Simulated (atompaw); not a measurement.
# Lu: generating and testing a PAW (atompaw) potential

Task: generate the file, and judge it by its logarithmic derivatives, its ghosts and its cutoff.

Program: atompaw 4.2.0.5. Reference atom: PBE, scalar-relativistic, spherical and spin-unpolarised. All values are calculated.

## 1. The atom and the settings

The settings as typed:

| Item | Value |
| --- | --- |
| element | lutetium (Lu, Z = 71) |
| type | PAW |
| frozen core | [Kr] 4d10 |
| valence charge | 25 |
| reference configuration | 4f14 5s2 5p6 5d1 6s2 6p0 |
| partial waves | 5s (bound): rc 1.30 bohr; 6s (bound): rc 3.00 bohr; 5p (bound): rc 2.05 bohr; 6p (bound, empty): rc 3.00 bohr; 5d (bound): rc 3.00 bohr; 5d channel at 1.2 Ry: rc 3.00 bohr; 4f (bound): rc 1.05 bohr; 4f channel at 0.15 Ry: rc 1.05 bohr |
| local potential | ultrasoft scheme with l = 4 at -0.5 Ry, radius 2.40 bohr |
| core correction | smooth core density matched at 1.50 bohr |
| augmentation charge | sinc compensation charge, radius 2.55 bohr; PAW radius 3.00 bohr; waves and projectors: custom rrkj gramschmidtortho |

## 2. Generation

Lu.input

```
Lu 71
GGA-PBE scalarrelativistic loggrid 2001 logderivrange -6 5 276
6 6 5 4 0 0
6 1 0
5 2 1
0 0 0
c
c
c
c
v
v
c
c
c
v
v
c
c
v
v
3
3.00 2.55 2.40 1.50
n
n
y
1.2
n
y
0.15
n
custom rrkj gramschmidtortho sinc
4 -0.5 ultrasoft
1.30
3.00
2.05
3.00
3.00
3.00
1.05
1.05
PWSCFOUT
UPFDX 0.0125d0 UPFXMIN -7.d0 UPFZMESH 71.d0
END
```

The run is started by

```
$ atompaw < Lu.input > Lu.log
```

What the program wrote to the file Lu (summary file):

```text
 Completed calculations for Lu (AE)

 Exchange-correlation type: GGA, Perdew-Burke-Ernzerhof

 Radial integration grid is logarithmic 
 r0 =   9.6007809E-05 h =   6.8165544E-03   n =      2001 rmax =   8.0000000E+01

 Scalar relativistic calculation

 AEatom converged in  32 iterations
   nz     =  71.00
   delta  =       2.024955938860E-14

 All Electron Orbital energies:         
  n  l      occupancy      energy
  1  0      2.0000000E+00 -4.6485366E+03
  2  0      2.0000000E+00 -7.9128446E+02
  3  0      2.0000000E+00 -1.7932360E+02
  4  0      2.0000000E+00 -3.5698852E+01
  5  0      2.0000000E+00 -4.4877726E+00
  6  0      2.0000000E+00 -3.4245768E-01
  2  1      6.0000000E+00 -6.9605470E+02
  3  1      6.0000000E+00 -1.5075155E+02
  4  1      6.0000000E+00 -2.6325643E+01
  5  1      6.0000000E+00 -2.3270895E+00
  6  1      0.0000000E+00 -9.8833967E-02
  3  2      1.0000000E+01 -1.1647558E+02
  4  2      1.0000000E+01 -1.4105496E+01
  5  2      1.0000000E+00 -1.2859065E-01
  4  3      1.4000000E+01 -7.0734468E-01

 Total energy
   Total                    :   -29126.68893053200372

 ---
 Completed calculations for Lu (SC)

 Exchange-correlation type: GGA, Perdew-Burke-Ernzerhof

 Radial integration grid is logarithmic 
 r0 =   9.6007809E-05 h =   6.8165544E-03   n =      2001 rmax =   8.0000000E+01

 Scalar relativistic calculation

 SCatom converged in   4 iterations
   nz     =  71.00
   delta  =       1.061667052083E-15

 Valence Electron Orbital energies:         
  n  l      occupancy      energy
   5  0      2.0000000E+00 -4.4877726E+00
   6  0      2.0000000E+00 -3.4245768E-01
   5  1      6.0000000E+00 -2.3270895E+00
   6  1      0.0000000E+00 -9.8833967E-02
   5  2      1.0000000E+00 -1.2859065E-01
   4  3      1.4000000E+01 -7.0734467E-01

 Total energy
   Total                    :   -29126.68893054749424
   Valence                  :    -1079.82641335665426

 PAW parameters: 
       lmax =            3
         rc =    3.0138951107168253     
        irc =         1520
   rc_shape =    2.5590352465093216     
    rc_vloc =    2.4067540369979947     
    rc_core =    1.5036759669380597     
   Vloc: Non norm-conserving form with l= 4;e=  -5.0000E-01
   Projector type: RRKJ pseudization + Gram-Schmidt ortho.
   Sinc^2 compensation charge shape zeroed at   2.5590E+00

 Number of basis functions     8
 No.   n  nodes  l      Energy         Cp coeff         Occ
  1    5    4    0   -0.4487773E+01  0.1000000E+01  0.2000000E+01
  2    6    5    0   -0.3424577E+00  0.5399158E+00  0.2000000E+01
  3    5    3    1   -0.2327090E+01  0.1000000E+01  0.6000000E+01
  4    6    4    1   -0.9883397E-01  0.8455132E+00  0.0000000E+00
  5    5    2    2   -0.1285906E+00  0.1000000E+01  0.1000000E+01
  6  999    3    2    0.1200000E+01  0.1014928E+01  0.0000000E+00
  7    4    0    3   -0.7073447E+00  0.1000000E+01  0.1400000E+02
  8  999    1    3    0.1500000E+00  0.1830324E-01  0.0000000E+00

 Eigenvalues of overlap operator (in the basis of projectors):
    1        7.38063790E-02
    2        2.64724534E-01
    3        5.71323192E-01
    4        2.69196547E+00
    5        1.03603245E+01
    6        1.23479917E+01
    7        6.88410972E+01
    8        1.83269494E+02

 Orbital leakage outside PAW augmentation regions
   orb  is_core?  %out_of_sphere
   1 0    T           0.00
   2 0    T           0.00
   3 0    T          -0.00
   4 0    T           0.00
   5 0    F           0.07
   6 0    F          65.34
   2 1    T          -0.00
   3 1    T           0.00
   4 1    T           0.00
   5 1    F           0.78
   6 1    F          90.61
   3 2    T          -0.00
   4 2    T           0.00
   5 2    F          38.25
   4 3    F           0.18

 Summary of PAW energies
   Total valence energy     :  -1079.83169940486778
   Smooth energy            :    118.49475637832562
   One center               :  -1198.32645578319330
   Smooth kinetic           :    179.48922191249727
   Vloc energy              :    -37.30140770197068
   Smooth exch-corr         :    -26.90907424338546
   One-center xc            :   -573.36969038744564
```

It took 11 s on 1 thread, shared host.

Partial waves on a coarse radial grid (AE all-electron, PS pseudo):

```csv
r (bohr),6p AE,6p PS,5d AE,5d PS
0.115,-0.0483,-0.0001,0.1521,0.0004
0.231,-0.0128,-0.0002,-0.0151,0.0029
0.346,0.0938,-0.0003,-0.2040,0.0096
0.462,0.0897,-0.0002,-0.2230,0.0222
0.577,0.0166,0.0003,-0.1272,0.0415
0.692,-0.0669,0.0016,0.0094,0.0684
0.808,-0.1326,0.0040,0.1474,0.1030
0.923,-0.1715,0.0078,0.2671,0.1440
1.038,-0.1854,0.0133,0.3648,0.1906
1.154,-0.1790,0.0209,0.4414,0.2413
1.269,-0.1576,0.0306,0.4980,0.2934
1.385,-0.1254,0.0429,0.5388,0.3455
1.500,-0.0868,0.0575,0.5661,0.3946
1.615,-0.0445,0.0746,0.5830,0.4391
1.731,-0.0002,0.0944,0.5917,0.4779
1.846,0.0437,0.1162,0.5942,0.5089
1.962,0.0870,0.1401,0.5918,0.5322
2.077,0.1282,0.1654,0.5860,0.5472
2.192,0.1672,0.1919,0.5775,0.5546
2.308,0.2041,0.2194,0.5671,0.5553
2.423,0.2381,0.2468,0.5554,0.5504
2.538,0.2695,0.2738,0.5429,0.5414
2.654,0.2985,0.3003,0.5296,0.5296
2.769,0.3247,0.3253,0.5162,0.5163
2.885,0.3486,0.3487,0.5023,0.5024
3.000,0.3699,0.3699,0.4885,0.4885
```

## 3. Does it scatter like the atom?

Taken from the files of the generation run. The phase is arctan(r·u′/u) with u = r·R, unwrapped, with energies in Ry. A pole is an energy at which the radial function vanishes at the test radius. The pseudo phase is shifted by a multiple of π to meet the all-electron one at the reference energy. Levels narrower than the energy grid can be missing from the poles. The last column is the largest difference on the grid between −1 and +1 Ry.

```tsv
channel	radius (bohr)	reference (Ry)	poles AE	poles PS	window around the reference with phases within 0.05 rad (Ry)	largest difference near zero (rad)
s	3.01	-0.34	-4.47, 1.54	-4.47, 1.37	below 2.1	0.016
p	3.01	-0.10	-2.26, 2.85	-2.26, 2.61	below 3.6	0.022
d	3.01	-0.13	0.44	0.43, 3.14	below 1.8	0.011
f	3.01	-0.71	-0.70, 3.21	-0.70, 3.17	below 4.6	0.001
```

Phases (rad) along the scan:

```csv
E (Ry),p AE,p PS,s AE,s PS
-6.00,1.428,1.427,1.423,1.423
-5.52,1.421,1.420,1.415,1.414
-5.04,1.412,1.411,1.403,1.402
-4.56,1.402,1.401,1.340,1.338
-4.08,1.389,1.388,-1.744,-1.746
-3.60,1.372,1.371,-1.764,-1.766
-3.12,1.345,1.344,-1.785,-1.787
-2.64,1.264,1.262,-1.812,-1.814
-2.16,-1.685,-1.686,-1.850,-1.853
-1.68,-1.797,-1.798,-1.911,-1.914
-1.20,-1.860,-1.861,-2.027,-2.030
-0.72,-1.945,-1.946,-2.326,-2.328
-0.24,-2.110,-2.110,-3.391,-3.392
0.24,-2.567,-2.570,-4.297,-4.306
0.72,-3.723,-3.745,-4.552,-4.565
1.20,-4.331,-4.350,-4.662,-4.682
1.68,-4.533,-4.551,-4.729,-4.761
2.16,-4.630,-4.651,-4.782,-4.837
2.64,-4.691,-4.717,-4.835,-4.945
3.12,-4.738,-4.771,-4.898,-5.207
3.60,-4.779,-4.828,-4.996,-6.517
4.08,-4.823,-4.903,-5.205,-7.477
4.56,-4.879,-5.037,-5.912,-7.675
```

## 4. Cutoff and ghost test in a Bessel basis

This step uses the generator's waves and projectors in a separate script. Basis: spherical Bessel functions vanishing at 20 bohr, q² up to the cutoff; potential fixed at the reference.

All-electron valence levels (Ry): 5s -4.4878, 6s -0.3425, 5p -2.3271, 6p -0.0988, 5d -0.1286, 4f -0.7073. The lowest levels of each channel (Ry) by cutoff; the last column sums, over occupied levels, occupation times the distance from the level at 400 Ry. A positive value at high cutoff is not a bound level.

```csv
cutoff (Ry),s #1,s #2,p #1,p #2,d #1,f #1,Σ f·Δε (mRy)
8,-4.3555,-0.3424,-1.8394,-0.0988,-0.1257,0.0969,14452.9
15,-4.4837,-0.3424,-2.3193,-0.0988,-0.1285,0.0969,11314.2
25,-4.4865,-0.3425,-2.3266,-0.0988,-0.1286,0.0969,11264.6
40,-4.4873,-0.3425,-2.3270,-0.0988,-0.1286,0.0969,11260.4
55,-4.4876,-0.3425,-2.3271,-0.0988,-0.1286,0.0969,11259.2
90,-4.4878,-0.3425,-2.3271,-0.0988,-0.1286,-0.5978,1533.3
120,-4.4878,-0.3425,-2.3271,-0.0988,-0.1286,-0.7036,51.8
180,-4.4878,-0.3425,-2.3271,-0.0988,-0.1286,-0.7065,11.7
200,-4.4878,-0.3425,-2.3271,-0.0988,-0.1286,-0.7070,4.4
260,-4.4878,-0.3425,-2.3271,-0.0988,-0.1286,-0.7071,2.0
300,-4.4878,-0.3425,-2.3271,-0.0988,-0.1286,-0.7072,0.6
400,-4.4878,-0.3425,-2.3271,-0.0988,-0.1286,-0.7073,0.0
```

The sum stays within 10 mRy from 200 Ry and within 1 mRy from 300 Ry. The sum leaves out empty levels, which can need more. Ghost test: no level below the all-electron spectrum of its channel (s, p, d, f tested).

## 5. Results

| quantity | value |
| --- | --- |
| cutoffs for 10 and 1 mRy, occupied levels | 200 Ry and 300 Ry |
| bound ghosts | none found |
| largest phase difference near zero energy, channels read | 0.022 rad |
| lowest eigenvalue of the overlap (Bessel basis) | 0.190 (d) |
| share of valence orbitals outside the PAW sphere | 5s 0 %, 6s 65 %, 5p 1 %, 6p 91 %, 5d 38 %, 4f 0 % |
| UPF file | written |

It counts as very hard, with 200 Ry needed at the looser tolerance. The slowest occupied level is 4f: taken alone it needs 180 Ry to come within 1 mRy, against 35 Ry for 5s. No bound ghost shows below the valence levels. Near zero energy the phases of the channels with partial waves agree within 0.022 rad.
